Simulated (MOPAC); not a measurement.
**C2H7BO (SMILES BC(C)O): a chain of runs**

Wanted: a geometry optimisation (singlet C2H7BO, PM6), then a geometry optimisation (singlet C2H7BO, PM6), then a calculation of the kind “saddle” (singlet C2H7BO, PM6), then a saddle-point search (singlet C2H7BO, PM6), then vibrational wavenumbers (singlet C2H7BO, PM6), then a reaction path (singlet C2H7BO, PM6) of C2H7BO. 

Program for the calculation: MOPAC 23.2.5.

4 further runs of the same task are left out: 2 that didn't finish, 2 set aside as unsound or not needed.

## Step 1: The system as given

C2H7BO has 11 atoms, charge 0, and is taken as a singlet. As SMILES, `BC(C)O`. The shape is that of a GFN2-xTB optimisation. This is one conformer, not always the lowest. The run starts from this shape.

Bond lengths: B1–C2 1.580 Å, C2–C3 1.538 Å, C2–O4 1.424 Å, B1–H5 1.164 Å, B1–H6 1.167 Å, C2–H7 1.112 Å, C3–H8 1.087 Å, C3–H9 1.086 Å, C3–H10 1.091 Å, O4–H11 0.965 Å. Some angles: B1–C2–C3 114.6°, B1–C2–O4 112.5°, C3–C2–O4 110.5°, B1–C2–H7 104.0°, C3–C2–H7 106.5°, O4–C2–H7 108.1°, C2–B1–H5 120.3°, C2–B1–H6 118.1°, C2–C3–H8 109.7°, C2–C3–H9 110.3°.

## Step 2: A geometry optimisation at PM6 (run 1)

The input, calc.mop:

```
PM6 GNORM=0.2 CYCLES=200 THREADS=1 AUX(PRECISION=6)
C2H7BO, PM6

B     -1.001600 +1     1.184920 +1    -0.352940 +1
C      0.088280 +1     0.043660 +1    -0.420490 +1
C      0.575650 +1    -0.458820 +1     0.949080 +1
O     -0.317110 +1    -1.049120 +1    -1.237710 +1
H     -1.930940 +1     1.152090 +1    -1.053150 +1
H     -0.826420 +1     2.070700 +1     0.387160 +1
H      0.960940 +1     0.532270 +1    -0.906150 +1
H     -0.235920 +1    -0.967640 +1     1.463840 +1
H      0.910680 +1     0.374320 +1     1.559390 +1
H      1.402260 +1    -1.160650 +1     0.831050 +1
H      0.374180 +1    -1.721750 +1    -1.220070 +1
```

Started as:

```sh
mopac calc.mop
```

calc.out:

```text
MOPAC v23.2.5
PM6 CALCULATION RESULTS

 *  PM6        - The PM6 Hamiltonian to be used
 *  THREADS=1  - MULTI-THREADING NOT USED
 *  CYCLES=    - DO A MAXIMUM OF 200 STEPS
 *  GNORM      - EXIT WHEN GRADIENT NORM DROPS BELOW 0.200
 *  AUX        - OUTPUT AUXILIARY INFORMATION
PM6 GNORM=0.2 CYCLES=200 THREADS=1 AUX(PRECISION=6)
 C2H7BO, PM6

   ATOM   CHEMICAL          X               Y               Z
  NUMBER   SYMBOL      (ANGSTROMS)     (ANGSTROMS)     (ANGSTROMS)

     1       B         -1.00160000  *   1.18492000  *  -0.35294000  *
     2       C          0.08828000  *   0.04366000  *  -0.42049000  *
     3       C          0.57565000  *  -0.45882000  *   0.94908000  *
     4       O         -0.31711000  *  -1.04912000  *  -1.23771000  *
     5       H         -1.93094000  *   1.15209000  *  -1.05315000  *
     6       H         -0.82642000  *   2.07070000  *   0.38716000  *
     7       H          0.96094000  *   0.53227000  *  -0.90615000  *
     8       H         -0.23592000  *  -0.96764000  *   1.46384000  *
     9       H          0.91068000  *   0.37432000  *   1.55939000  *
    10       H          1.40226000  *  -1.16065000  *   0.83105000  *
    11       H          0.37418000  *  -1.72175000  *  -1.22007000  *

          CARTESIAN COORDINATES

    NO.       ATOM           X           Y           Z

     1         B         -1.0016      1.1849     -0.3529
     2         C          0.0883      0.0437     -0.4205
     3         C          0.5757     -0.4588      0.9491
     4         O         -0.3171     -1.0491     -1.2377
     5         H         -1.9309      1.1521     -1.0532
     6         H         -0.8264      2.0707      0.3872
     7         H          0.9609      0.5323     -0.9062
     8         H         -0.2359     -0.9676      1.4638
     9         H          0.9107      0.3743      1.5594
    10         H          1.4023     -1.1606      0.8311
    11         H          0.3742     -1.7218     -1.2201

           Empirical Formula: C2 H7 O B  =    11 atoms

      MOLECULAR POINT GROUP   :   C1

      RHF CALCULATION, NO. OF DOUBLY OCCUPIED LEVELS = 12

          Geometry optimization using EF

          DIAGONAL MATRIX USED AS START HESSIAN

 CYCLE:     1 TIME:   0.004 TIME LEFT:  2.00D  GRAD.:    40.806 HEAT: -33.04199
 CYCLE:     2 TIME:   0.000 TIME LEFT:  2.00D  GRAD.:    56.878 HEAT: -33.04878
 CYCLE:     3 TIME:   0.000 TIME LEFT:  2.00D  GRAD.:    39.803 HEAT: -33.69817
 CYCLE:     4 TIME:   0.000 TIME LEFT:  2.00D  GRAD.:    38.895 HEAT: -33.83969
 CYCLE:     5 TIME:   0.004 TIME LEFT:  2.00D  GRAD.:     9.882 HEAT: -34.39146
 CYCLE:     6 TIME:   0.000 TIME LEFT:  2.00D  GRAD.:     8.187 HEAT: -34.45278
 CYCLE:     7 TIME:   0.000 TIME LEFT:  2.00D  GRAD.:     8.570 HEAT: -34.53095
 CYCLE:     8 TIME:   0.000 TIME LEFT:  2.00D  GRAD.:     6.782 HEAT: -34.63349
 CYCLE:     9 TIME:   0.000 TIME LEFT:  2.00D  GRAD.:     9.038 HEAT: -34.71647
 CYCLE:    10 TIME:   0.004 TIME LEFT:  2.00D  GRAD.:    12.516 HEAT: -34.73267
 CYCLE:    11 TIME:   0.000 TIME LEFT:  2.00D  GRAD.:     7.418 HEAT: -34.79835
 CYCLE:    12 TIME:   0.000 TIME LEFT:  2.00D  GRAD.:     5.343 HEAT: -34.84962
 CYCLE:    13 TIME:   0.000 TIME LEFT:  2.00D  GRAD.:     3.738 HEAT: -34.89248
 CYCLE:    14 TIME:   0.000 TIME LEFT:  2.00D  GRAD.:     3.696 HEAT: -34.94301
 CYCLE:    15 TIME:   0.004 TIME LEFT:  2.00D  GRAD.:     3.182 HEAT: -34.95954
 CYCLE:    16 TIME:   0.000 TIME LEFT:  2.00D  GRAD.:     2.504 HEAT: -34.98493
 CYCLE:    17 TIME:   0.000 TIME LEFT:  2.00D  GRAD.:     2.001 HEAT: -34.99615
 CYCLE:    18 TIME:   0.000 TIME LEFT:  2.00D  GRAD.:     1.586 HEAT: -35.00355
 CYCLE:    19 TIME:   0.000 TIME LEFT:  2.00D  GRAD.:     1.464 HEAT: -35.00927
 CYCLE:    20 TIME:   0.004 TIME LEFT:  2.00D  GRAD.:     1.506 HEAT: -35.01491
 CYCLE:    21 TIME:   0.000 TIME LEFT:  2.00D  GRAD.:     1.698 HEAT: -35.02104
 CYCLE:    22 TIME:   0.000 TIME LEFT:  2.00D  GRAD.:     2.061 HEAT: -35.02968
 CYCLE:    23 TIME:   0.000 TIME LEFT:  2.00D  GRAD.:     2.328 HEAT: -35.04212
 CYCLE:    24 TIME:   0.000 TIME LEFT:  2.00D  GRAD.:     2.325 HEAT: -35.05911
 CYCLE:    25 TIME:   0.004 TIME LEFT:  2.00D  GRAD.:     1.378 HEAT: -35.06724
 CYCLE:    26 TIME:   0.000 TIME LEFT:  2.00D  GRAD.:     1.095 HEAT: -35.07246
 CYCLE:    27 TIME:   0.000 TIME LEFT:  2.00D  GRAD.:     1.103 HEAT: -35.07459
 CYCLE:    28 TIME:   0.000 TIME LEFT:  2.00D  GRAD.:     1.203 HEAT: -35.07835
 CYCLE:    29 TIME:   0.000 TIME LEFT:  2.00D  GRAD.:     1.123 HEAT: -35.08097
 CYCLE:    30 TIME:   0.004 TIME LEFT:  2.00D  GRAD.:     1.217 HEAT: -35.08493
 CYCLE:    31 TIME:   0.000 TIME LEFT:  2.00D  GRAD.:     1.216 HEAT: -35.08827
 CYCLE:    32 TIME:   0.000 TIME LEFT:  2.00D  GRAD.:     1.650 HEAT: -35.09720
 CYCLE:    33 TIME:   0.000 TIME LEFT:  2.00D  GRAD.:     1.257 HEAT: -35.10060
 CYCLE:    34 TIME:   0.000 TIME LEFT:  2.00D  GRAD.:     1.924 HEAT: -35.10747
 CYCLE:    35 TIME:   0.000 TIME LEFT:  2.00D  GRAD.:     1.247 HEAT: -35.11074
 CYCLE:    36 TIME:   0.004 TIME LEFT:  2.00D  GRAD.:     0.650 HEAT: -35.11215
 CYCLE:    37 TIME:   0.000 TIME LEFT:  2.00D  GRAD.:     0.610 HEAT: -35.11333
 CYCLE:    38 TIME:   0.000 TIME LEFT:  2.00D  GRAD.:     0.596 HEAT: -35.11474
 CYCLE:    39 TIME:   0.000 TIME LEFT:  2.00D  GRAD.:     0.520 HEAT: -35.11532
 CYCLE:    40 TIME:   0.000 TIME LEFT:  2.00D  GRAD.:     0.372 HEAT: -35.11589
 CYCLE:    41 TIME:   0.004 TIME LEFT:  2.00D  GRAD.:     0.278 HEAT: -35.11606
 CYCLE:    42 TIME:   0.000 TIME LEFT:  2.00D  GRAD.:     0.179 HEAT: -35.11636

     GRADIENT =  0.17928 IS LESS THAN CUTOFF =  0.20000

 -------------------------------------------------------------------------------
 PM6 GNORM=0.2 CYCLES=200 THREADS=1 AUX(PRECISION=6)
 C2H7BO, PM6

     GEOMETRY OPTIMISED USING EIGENVECTOR FOLLOWING (EF).
     SCF FIELD WAS ACHIEVED

                              PM6 CALCULATION

          FINAL HEAT OF FORMATION =        -35.11636 KCAL/MOL =    -146.92685 KJ/MOL

          COSMO AREA              =        106.94 SQUARE ANGSTROMS
          COSMO VOLUME            =         92.22 CUBIC ANGSTROMS

          GRADIENT NORM           =          0.17928          =       0.05406 PER ATOM
          IONIZATION POTENTIAL    =         10.295272 EV
          HOMO LUMO ENERGIES (EV) =        -10.295 -0.173
          NO. OF FILLED LEVELS    =         12
          MOLECULAR WEIGHT        =         57.8867         POINT GROUP:  C1

          MOLECULAR DIMENSIONS (Angstroms)

            Atom       Atom       Distance
            H    10    H     5     4.31886
            H    11    H     6     3.80340
            H     8    H     7     3.05840

          SCF CALCULATIONS        =         45

          WALL-CLOCK TIME         =      0.035 SECONDS
          COMPUTATION TIME        =      0.036 SECONDS

   ATOM   CHEMICAL          X               Y               Z
  NUMBER   SYMBOL      (ANGSTROMS)     (ANGSTROMS)     (ANGSTROMS)

     1       B         -0.97926805  *   1.12997208  *  -0.31986635  *
     2       C          0.18406649  *   0.06652430  *  -0.44526618  *
     3       C          0.53404416  *  -0.43206235  *   0.94829349  *
     4       O         -0.33133200  *  -0.99192651  *  -1.26775332  *
     5       H         -2.03168502  *   0.88559036  *  -0.79915041  *
     6       H         -0.74174538  *   2.13495545  *   0.25663785  *
     7       H          1.06375722  *   0.50519919  *  -0.96505112  *
     8       H         -0.31551263  *  -0.95233421  *   1.41179859  *
     9       H          0.83124204  *   0.38554199  *   1.61619796  *
    10       H          1.36556276  *  -1.14692388  *   0.92716787  *
    11       H          0.27965269  *  -1.75190772  *  -1.28590156  *

                             CARTESIAN COORDINATES

   1    B       -0.979268047     1.129972078    -0.319866347
   2    C        0.184066486     0.066524304    -0.445266184
   3    C        0.534044159    -0.432062354     0.948293490
   4    O       -0.331331999    -0.991926508    -1.267753318
   5    H       -2.031685022     0.885590356    -0.799150405
   6    H       -0.741745382     2.134955446     0.256637849
   7    H        1.063757225     0.505199185    -0.965051125
   8    H       -0.315512628    -0.952334208     1.411798590
   9    H        0.831242036     0.385541987     1.616197957
  10    H        1.365562763    -1.146923879     0.927167873
  11    H        0.279652694    -1.751907720    -1.285901559

           Empirical Formula: C2 H7 O B  =    11 atoms

      MOLECULAR POINT GROUP   :   C1

                  EIGENVALUES
 -29.60111 -26.42466 -22.05851 -17.66336 -17.09503 -15.27163 -14.49515 -13.45261
 -12.74382 -11.59275 -10.92088 -10.29527  -0.17307   2.59609   2.93833   4.04934
   4.89055   5.35003   5.45266   5.67922   5.92108   6.15697   6.49103

              NET ATOMIC CHARGES AND DIPOLE CONTRIBUTIONS

  ATOM NO.   TYPE          CHARGE      No. of ELECS.   s-Pop       p-Pop
    1          B           0.048108        2.9519     1.16062     1.79127
    2          C           0.057096        3.9429     1.10666     2.83625
    3          C          -0.534607        4.5346     1.09011     3.44450
    4          O          -0.560871        6.5609     1.81915     4.74172
    5          H           0.053139        0.9469     0.94686
    6          H           0.030130        0.9699     0.96987
    7          H           0.112754        0.8872     0.88725
    8          H           0.169665        0.8303     0.83033
    9          H           0.165320        0.8347     0.83468
   10          H           0.159228        0.8408     0.84077
   11          H           0.300037        0.7000     0.69996
 DIPOLE           X         Y         Z       TOTAL
 POINT-CHG.     1.146     0.998     1.385     2.056
 HYBRID         0.568    -0.806     0.026     0.986
 SUM            1.714     0.192     1.411     2.228

          ATOMIC ORBITAL ELECTRON POPULATIONS

     Atom    s        px        py        pz
    1  B   1.16062   0.80906   0.70152   0.28070
    2  C   1.10666   1.06191   0.89490   0.87944
    3  C   1.09011   1.18257   1.17230   1.08962
    4  O   1.81915   1.59809   1.39238   1.75126
    5  H   0.94686
    6  H   0.96987
    7  H   0.88725
    8  H   0.83033
    9  H   0.83468
   10  H   0.84077
   11  H   0.69996

 *                    *
 * JOB ENDED NORMALLY *
 *                    *

 TOTAL JOB TIME:             0.04 SECONDS

 == MOPAC DONE ==
```

Run time: 0.06 s. Hardware: 1 thread of Intel Xeon 6975P-C (Granite Rapids), shared host.

The path in brief:

| step | energy from the first frame kept (eV) | largest force (eV/Å) |
| --- | --- | --- |
| 0 | 0.0000 | 0.8851 |
| 2 | -0.0285 | 0.9456 |
| 4 | -0.0585 | 0.2074 |
| 6 | -0.0646 | 0.1840 |
| 8 | -0.0726 | 0.2022 |
| 10 | -0.0762 | 0.1714 |
| 12 | -0.0802 | 0.0876 |
| 14 | -0.0832 | 0.0737 |
| 16 | -0.0847 | 0.0488 |
| 18 | -0.0853 | 0.0379 |
| 20 | -0.0858 | 0.0344 |
| 22 | -0.0867 | 0.0503 |
| 24 | -0.0878 | 0.0260 |
| 26 | -0.0881 | 0.0223 |
| 28 | -0.0884 | 0.0227 |
| 30 | -0.0887 | 0.0202 |
| 32 | -0.0893 | 0.0329 |
| 34 | -0.0897 | 0.0358 |
| 36 | -0.0898 | 0.0154 |
| 38 | -0.0899 | 0.0141 |
| 40 | -0.0899 | 0.0049 |
| 41 | -0.0900 | 0.0037 |

After the run. Bond lengths: B1–C2 1.581 Å, C2–C3 1.521 Å, C2–O4 1.436 Å, B1–H5 1.182 Å, B1–H6 1.183 Å, C2–H7 1.112 Å, C3–H8 1.099 Å, C3–H9 1.097 Å, C3–H10 1.097 Å, O4–H11 0.975 Å. Some angles: B1–C2–C3 108.5°, B1–C2–O4 106.1°, C3–C2–O4 111.5°, B1–C2–H7 110.7°, C3–C2–H7 112.1°, O4–C2–H7 107.9°, C2–B1–H5 118.9°, C2–B1–H6 117.5°, C2–C3–H8 111.3°, C2–C3–H9 112.1°.

## Step 3: Base: a geometry optimisation at PM6 (run 2)

calc.mop, as its differences from that of step 2:

```diff
@@ -1,3 +1,3 @@
-PM6 GNORM=0.2 CYCLES=200 THREADS=1 AUX(PRECISION=6)
-C2H7BO, PM6
+GNORM=0.2 CYCLES=200 PM6 THREADS=1 AUX(PRECISION=6)
+job C2H7BO
 
@@ -8,3 +8,3 @@
 H     -1.930940 +1     1.152090 +1    -1.053150 +1
-H     -0.826420 +1     2.070700 +1     0.387160 +1
+H      0.924009 +1     0.150080 +1     0.217094 +1
 H      0.960940 +1     0.532270 +1    -0.906150 +1
```

Started as:

```sh
mopac calc.mop
```

calc.out, shortened:

```text
MOPAC v23.2.5
PM6 CALCULATION RESULTS
[...]
 *  GNORM      - EXIT WHEN GRADIENT NORM DROPS BELOW 0.200
[...]
           Empirical Formula: C2 H7 O B  =    11 atoms
      MOLECULAR POINT GROUP   :   C1
[...]
 CYCLE:     1 TIME:   0.000 TIME LEFT:  2.00D  GRAD.:   441.409 HEAT:  190.2699
[...]
 CYCLE:   165 TIME:   0.000 TIME LEFT:  2.00D  GRAD.:     0.193 HEAT:  12.66867
[...]
     SCF FIELD WAS ACHIEVED
[...]
          FINAL HEAT OF FORMATION =         12.66872 KCAL/MOL =      53.00591 KJ/MOL
          COSMO AREA              =        126.55 SQUARE ANGSTROMS
          COSMO VOLUME            =        104.87 CUBIC ANGSTROMS
          GRADIENT NORM           =          0.19282          =       0.05814 PER ATOM
          IONIZATION POTENTIAL    =          8.357727 EV
          HOMO LUMO ENERGIES (EV) =         -8.358 -0.375
          NO. OF FILLED LEVELS    =         12
          MOLECULAR WEIGHT        =         57.8867         POINT GROUP:  C1
[...]
              NET ATOMIC CHARGES AND DIPOLE CONTRIBUTIONS
  ATOM NO.   TYPE          CHARGE      No. of ELECS.   s-Pop       p-Pop
    1          B           0.237204        2.7628     1.18645     1.57634
    2          C          -0.332989        4.3330     1.09513     3.23786
    3          C          -0.643675        4.6437     1.07825     3.56542
    4          O          -0.465876        6.4659     1.82366     4.64222
    5          H           0.096999        0.9030     0.90300
    6          H           0.166806        0.8332     0.83319
    7          H           0.156553        0.8434     0.84345
    8          H           0.151468        0.8485     0.84853
    9          H           0.167217        0.8328     0.83278
   10          H           0.168832        0.8312     0.83117
   11          H           0.297460        0.7025     0.70254
 DIPOLE           X         Y         Z       TOTAL
 POINT-CHG.    -0.480     2.756     0.646     2.871
 HYBRID         0.264    -0.486     0.267     0.614
 SUM           -0.216     2.269     0.913     2.455
[...]
 * JOB ENDED NORMALLY *
[...]
```

Wall time 0.18 s (1 thread of Intel Xeon 6975P-C (Granite Rapids), shared host).

The path in brief:

| step | energy from the first frame kept (eV) | largest force (eV/Å) |
| --- | --- | --- |
| 0 | 0.0000 | 12.1740 |
| 7 | -6.7803 | 3.3942 |
| 14 | -7.5981 | 0.2908 |
| 21 | -7.6554 | 0.1116 |
| 28 | -7.6589 | 0.0802 |
| 35 | -7.6626 | 0.0418 |
| 42 | -7.6672 | 0.0439 |
| 49 | -7.6681 | 0.0185 |
| 56 | -7.6687 | 0.0340 |
| 63 | -7.6691 | 0.0393 |
| 70 | -7.6720 | 0.0553 |
| 77 | -7.6754 | 0.0744 |
| 84 | -7.6800 | 0.0555 |
| 91 | -7.6836 | 0.0628 |
| 98 | -7.6852 | 0.0510 |
| 105 | -7.6869 | 0.0333 |
| 112 | -7.6908 | 0.0553 |
| 119 | -7.6936 | 0.0998 |
| 126 | -7.6942 | 0.0258 |
| 133 | -7.6974 | 0.0692 |
| 140 | -7.6988 | 0.0535 |
| 147 | -7.7003 | 0.0201 |
| 154 | -7.7011 | 0.0228 |
| 161 | -7.7014 | 0.0734 |
| 164 | -7.7015 | 0.0037 |

After the run. Bond lengths: B1–C2 1.403 Å, C2–O4 1.391 Å, B1–H5 1.162 Å, C3–H6 1.085 Å, C2–H7 1.075 Å, C3–H8 1.091 Å, C3–H9 1.085 Å, C3–H10 1.085 Å, O4–H11 1.004 Å. Some angles: B1–C2–O4 119.3°, B1–C2–H7 124.3°, O4–C2–H7 116.3°, C2–B1–H5 174.1°, C2–O4–H11 108.4°, H6–C3–H8 109.7°, H6–C3–H9 109.6°, H6–C3–H10 109.5°, H8–C3–H9 109.5°, H8–C3–H10 109.1°.

## Step 4: A calculation of the kind “saddle” at PM6 (run 3)

The input, calc.mop:

```
PM6 SINGLET XYZ CHARGE=0 BAR=0.05 SADDLE AUX(PRECISION=6) T=10M THREADS=1


B     -0.979268     1.129972    -0.319866
C      0.184066     0.066524    -0.445266
C      0.534044    -0.432062     0.948293
O     -0.331332    -0.991927    -1.267753
H     -2.031685     0.885590    -0.799150
H     -0.741745     2.134955     0.256638
H      1.063757     0.505199    -0.965051
H     -0.315513    -0.952334     1.411799
H      0.831242     0.385542     1.616198
H      1.365563    -1.146924     0.927168
H      0.279653    -1.751908    -1.285902

B     -1.544759     1.239840    -1.462162
C     -0.418290     0.403964    -1.494281
C      1.418299    -0.931874     1.899422
O     -0.511357    -0.884737    -0.978410
H     -2.475470     1.929463    -1.555485
H      1.885438     0.036475     1.754499
H      0.519282     0.668502    -1.949410
H      0.928612    -1.246604     0.976279
H      0.683925    -0.866261     2.695347
H      2.175469    -1.662409     2.165621
H      0.080520    -0.946026    -0.169158
```

Started as:

```sh
mopac calc.mop
```

calc.out, shortened:

```text
MOPAC v23.2.5
PM6 CALCULATION RESULTS
[...]
           Empirical Formula: C2 H7 O B  =    11 atoms
      MOLECULAR POINT GROUP   :   C1
[...]
 GRADIENT NORM       0.189400
[...]
 GRADIENT NORM       5.590499
[...]
 GRADIENT NORM      91.884679
[...]
     SCF FIELD WAS ACHIEVED
[...]
          FINAL HEAT OF FORMATION =         76.40913 KCAL/MOL =     319.69579 KJ/MOL
          COSMO AREA              =        108.78 SQUARE ANGSTROMS
          COSMO VOLUME            =         94.33 CUBIC ANGSTROMS
          GRADIENT NORM           =          9.35925          =       2.82192 PER ATOM
          IONIZATION POTENTIAL    =          7.450420 EV
          HOMO LUMO ENERGIES (EV) =         -7.450 -0.603
          NO. OF FILLED LEVELS    =         12
          MOLECULAR WEIGHT        =         57.8867         POINT GROUP:  C1
[...]
              NET ATOMIC CHARGES AND DIPOLE CONTRIBUTIONS
  ATOM NO.   TYPE          CHARGE      No. of ELECS.   s-Pop       p-Pop
    1          B          -0.284736        3.2847     1.42176     1.86297
    2          C           0.310591        3.6894     1.24429     2.44512
    3          C          -0.900757        4.9008     1.13931     3.76145
    4          O          -0.466499        6.4665     1.78789     4.67861
    5          H           0.050624        0.9494     0.94938
    6          H           0.343827        0.6562     0.65617
    7          H           0.106607        0.8934     0.89339
    8          H           0.145336        0.8547     0.85466
    9          H           0.187407        0.8126     0.81259
   10          H           0.165254        0.8347     0.83475
   11          H           0.342346        0.6577     0.65765
 DIPOLE           X         Y         Z       TOTAL
 POINT-CHG.     1.039    -0.003    -0.848     1.341
 HYBRID         0.072    -1.585    -0.772     1.764
 SUM            1.111    -1.588    -1.619     2.526
[...]
 * JOB ENDED NORMALLY *
[...]
```

Wall time 0.42 s (1 thread of Intel Xeon 6975P-C (Granite Rapids), shared host).

[end of part 1 of 2]
